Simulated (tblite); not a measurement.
# GFN2-xTB run of C2H2BrF3 (SMILES FC(F)(F)CBr)

Aim: the electrostatic solvation energy at fixed shape (ddCPCM, ε = 37.5) of C2H2BrF3 at GFN2-xTB, from 2 runs. 

The calculation is run with tblite 0.8.0.

5 further runs of the same task are left out: 5 set aside as unsound or not needed.

### Step 1. The system as given

The species is C2H2BrF3 (8 atoms), meant as a singlet with charge 0. SMILES: `FC(F)(F)CBr`. The shape comes from a force field and isn't a relaxed structure.

Bond lengths: F1–C2 1.339 Å, C2–F3 1.320 Å, C2–F4 1.360 Å, C2–C5 1.511 Å, C5–Br6 1.977 Å, C5–H7 1.060 Å, C5–H8 1.118 Å. Some angles: F1–C2–F3 106.5°, F1–C2–F4 108.2°, F1–C2–C5 115.5°, F3–C2–F4 104.4°, F3–C2–C5 111.8°, F4–C2–C5 109.8°, C2–C5–Br6 111.1°, C2–C5–H7 111.5°, C2–C5–H8 111.5°, Br6–C5–H7 106.1°.

### Step 2. The charge distribution at GFN2-xTB

File job.py:

```python
"""GFN2-xTB single point with population analysis"""
import json
import numpy as np
from tblite.interface import Calculator

symbols = ["F", "C", "F", "F", "C", "Br", "H", "H"]
numbers = np.array([9, 6, 9, 9, 6, 35, 1, 1])
positions = np.array([  # bohr
    [-1.121930, -2.132178, 2.330221],
    [0.453345, -1.263660, 0.549343],
    [2.629932, -0.823921, 1.684691],
    [0.959603, -3.183055, -1.082435],
    [-0.468274, 1.019129, -0.898187],
    [-1.023287, 3.925906, 1.382713],
    [-2.229688, 0.663483, -1.782768],
    [0.974532, 1.686014, -2.289214],
])

calculator = Calculator("GFN2-xTB", numbers, positions, charge=0, uhf=0)
calculator.add("bond-orders")
calculator.add("molecular-multipoles")
wfn = calculator.singlepoint()

thr = 0.1
print(f"Total energy: {wfn.get('energy') * 627.5095:.8f} kcal/mol")
eps = np.atleast_2d(wfn.get("orbital-energies")) * 27.211386
occ = np.atleast_2d(wfn.get("orbital-occupations"))
filled = occ.sum(axis=0) if eps.shape[0] == 1 else occ[0]
homo = np.nonzero(filled > 0.5)[0].max()
print(f"HOMO {eps[0, homo]:.4f} eV")
if homo + 1 < eps.shape[1]:
    print(f"LUMO {eps[0, homo + 1]:.4f} eV, gap {eps[0, homo + 1] - eps[0, homo]:.4f} eV")
mu = wfn.get("dipole") * 2.541746
print(f"Dipole moment: {np.linalg.norm(mu):.4f} D, components " + " ".join(f"{c:.4f}" for c in mu))
q = wfn.get("charges")
print("atom     charge    atomic energy/Eh")
for i, (s, e) in enumerate(zip(symbols, wfn.get("energies"))):
    print(f"{s:<2}{i + 1:<3} {q[i]:9.4f} {e:14.6f}")
bo = wfn.get("bond-orders")
bo = bo[..., 0] if bo.ndim == 3 else bo
print("Wiberg-Mayer bond orders above {}:".format(thr))
for i in range(len(symbols)):
    for k in range(i):
        if bo[i, k] > thr:
            print(f"  {symbols[k]}{k + 1}-{symbols[i]}{i + 1}  {bo[i, k]:.3f}")
print("traceless quadrupole (xx xy yy xz yz zz, e bohr^2):", np.round(wfn.get("quadrupole"), 4))
out = {k: np.asarray(wfn.get(k)).tolist() for k in ("energy", "gradient", "charges", "dipole", "orbital-energies", "orbital-occupations", "bond-orders", "energies", "quadrupole")}
out.update(symbols=symbols, positions=(positions * 0.529177210903).tolist())
json.dump(out, open("results.json", "w"))
```

Launch:

```sh
$ python job.py
```

Log:

```text
------------------------------------------------------------
  cycle        total energy    energy error   density error
------------------------------------------------------------
      1     -23.33093552105  -2.3417018E+01   2.4339692E-01
      2     -23.56907845907  -2.3814294E-01   1.6698505E-01
      3     -23.57846038121  -9.3819221E-03   7.3452108E-02
      4     -23.57935194321  -8.9156201E-04   2.2773152E-02
      5     -23.57966381561  -3.1187240E-04   1.3712776E-02
      6     -23.57982500683  -1.6119121E-04   6.2038904E-03
      7     -23.57986226685  -3.7260026E-05   3.2874352E-03
      8     -23.57988937654  -2.7109684E-05   1.1257302E-03
      9     -23.57989609456  -6.7180256E-06   2.5448432E-04
     10     -23.57989617273  -7.8164977E-08   1.3315988E-04
     11     -23.57989621000  -3.7275630E-08   7.5369687E-05
     12     -23.57989622117  -1.1163202E-08   2.3683824E-05
     13     -23.57989622214  -9.7247010E-10   6.0084391E-06
------------------------------------------------------------

 total:                                   0.005 sec
Total energy: -14796.60888841 kcal/mol
HOMO -12.0996 eV
LUMO -7.4366 eV, gap 4.6630 eV
Dipole moment: 3.0102 D, components -0.5143 -0.1224 -2.9634
atom     charge    atomic energy/Eh
F 1     -0.1866      -4.748773
C 2      0.4954      -2.138581
F 3     -0.1829      -4.742598
F 4     -0.2105      -4.759146
C 5     -0.0196      -2.113244
Br6     -0.1069      -4.149446
H 7      0.1051      -0.465202
H 8      0.1060      -0.462905
Wiberg-Mayer bond orders above 0.1:
  F1-C2  0.962
  C2-F3  0.972
  C2-F4  0.930
  C2-C5  0.971
  C5-Br6  0.986
  C5-H7  0.971
  C5-H8  0.967
traceless quadrupole (xx xy yy xz yz zz, e bohr^2): [ 3.1478  5.5245 -5.8709  2.5758 -9.3808  2.7231]
```

Wall time 0.16 s (1 thread of Intel Xeon 6975P-C (Granite Rapids), shared host).

Atomic charges (e):

| atom | Mulliken |
| --- | --- |
| F1 | -0.187 |
| C2 | +0.495 |
| F3 | -0.183 |
| F4 | -0.210 |
| C5 | -0.020 |
| Br6 | -0.107 |
| H7 | +0.105 |
| H8 | +0.106 |

### Step 3. Energy and gradient at GFN2-xTB (ddCPCM ε = 37.5)

File run.py:

```python
import json
import numpy as np
from ase.io.zmatrix import parse_zmatrix
from tblite.ase import TBLite
from ase.units import kcal, mol as mol_
from ase.units import Debye

molecule = parse_zmatrix("""
F
C 1 1.339492
F 2 1.319755 1 106.45987
F 2 1.359797 3 104.40917 1 -114.39208
C 2 1.511248 3 111.80493 4 -118.65409
Br 5 1.977162 2 111.12378 3 -61.04325
H 5 1.059881 2 111.45247 3 -179.1435
H 5 1.117727 7 111.46504 2 125.22324
""")
start = molecule.get_positions()

molecule.calc = TBLite(
    method="GFN2-xTB",
    charge=0,
    multiplicity=1,
    solvation=("ddX", 37.5, "cpcm"),
)
print(f"E: {molecule.get_potential_energy() / (kcal / mol_):.6f} kcal/mol")
print(f"Dipole: {np.linalg.norm(molecule.get_dipole_moment()) / Debye:.4f} D")
for a, q in zip(molecule, molecule.get_charges()):
    print(f"{a.symbol}{a.index + 1} {q:+.4f}")
print("Forces (eV/angstrom):")
for a, F in zip(molecule, molecule.get_forces()):
    print(f"{a.symbol:<2} {F[0]:11.6f} {F[1]:11.6f} {F[2]:11.6f}")
json.dump(dict(energy=molecule.get_potential_energy(), forces=molecule.get_forces().tolist(), dipole=molecule.get_dipole_moment().tolist(), charges=molecule.get_charges().tolist(),
               symbols=molecule.get_chemical_symbols(), start=start.tolist(), final=molecule.positions.tolist()), open("results.json", "w"))
```

Launch:

```sh
$ python run.py
```

Log:

```text
------------------------------------------------------------
  cycle        total energy    energy error   density error
------------------------------------------------------------
      1     -23.34857094988  -2.3434654E+01   2.4339689E-01
      2     -23.57906125958  -2.3049031E-01   1.5261529E-01
      3     -23.58487392437  -5.8126648E-03   6.8107843E-02
      4     -23.58551355262  -6.3962825E-04   1.7217275E-02
      5     -23.58561106952  -9.7516901E-05   1.0676943E-02
      6     -23.58570153343  -9.0463909E-05   5.0617112E-03
      7     -23.58572680046  -2.5267022E-05   2.4965036E-03
      8     -23.58574224337  -1.5442919E-05   1.1355090E-03
      9     -23.58574732726  -5.0838813E-06   3.2575734E-04
     10     -23.58574742699  -9.9731409E-08   1.9494975E-04
     11     -23.58574747651  -4.9518352E-08   9.5509689E-05
     12     -23.58574751578  -3.9273566E-08   2.0463536E-05
     13     -23.58574751747  -1.6889992E-09   3.6026032E-06
------------------------------------------------------------

 total:                                   0.210 sec
E: -14800.280016 kcal/mol
Dipole: 3.2341 D
F1 -0.2019
C2 +0.4995
F3 -0.1974
F4 -0.2176
C5 -0.0203
Br6 -0.1423
H7 +0.1387
H8 +0.1414
Forces (eV/angstrom):
F     0.208312   -0.260505    0.047323
C     0.411410   -0.318266    0.164261
F     0.120876    0.877757   -0.074279
F    -0.399422   -0.119622   -0.236546
C     0.779183    0.813123   -0.613824
Br   -0.016093   -0.036005    0.372661
H    -0.273767   -0.940923    0.114019
H    -0.830500   -0.015559    0.226386
```

Run time: 0.93 s. Hardware: 1 thread of Intel Xeon 6975P-C (Granite Rapids), shared host.

### Step 4. What came out

At GFN2-xTB:

```
                                        quantity         value
                         gas phase: total energy  -23.57990 Eh
                        gas phase: dipole moment        3.01 D
                          gas phase: HOMO energy     -12.10 eV
                          gas phase: LUMO energy      -7.44 eV
                        gas phase: HOMO–LUMO gap       4.66 eV
             gas phase: largest force on an atom    1.352 eV/Å
                  ddCPCM, ε = 37.5: total energy  -23.58575 Eh
                 ddCPCM, ε = 37.5: dipole moment        3.23 D
      ddCPCM, ε = 37.5: largest force on an atom    1.283 eV/Å
energy change from gas to solvent at fixed shape     -0.159 eV
```

The solvent model (ddCPCM, ε = 37.5) lowers the energy by 0.16 eV (−15.4 kJ/mol) at the same shape. It holds the electrostatic part alone, without cavity or dispersion terms. The largest force (ddCPCM, ε = 37.5) is 1.28 eV/Å: the shape isn't a stationary point for this species at this level. The largest force (gas phase) is 1.35 eV/Å: the shape isn't a stationary point for this species at this level.
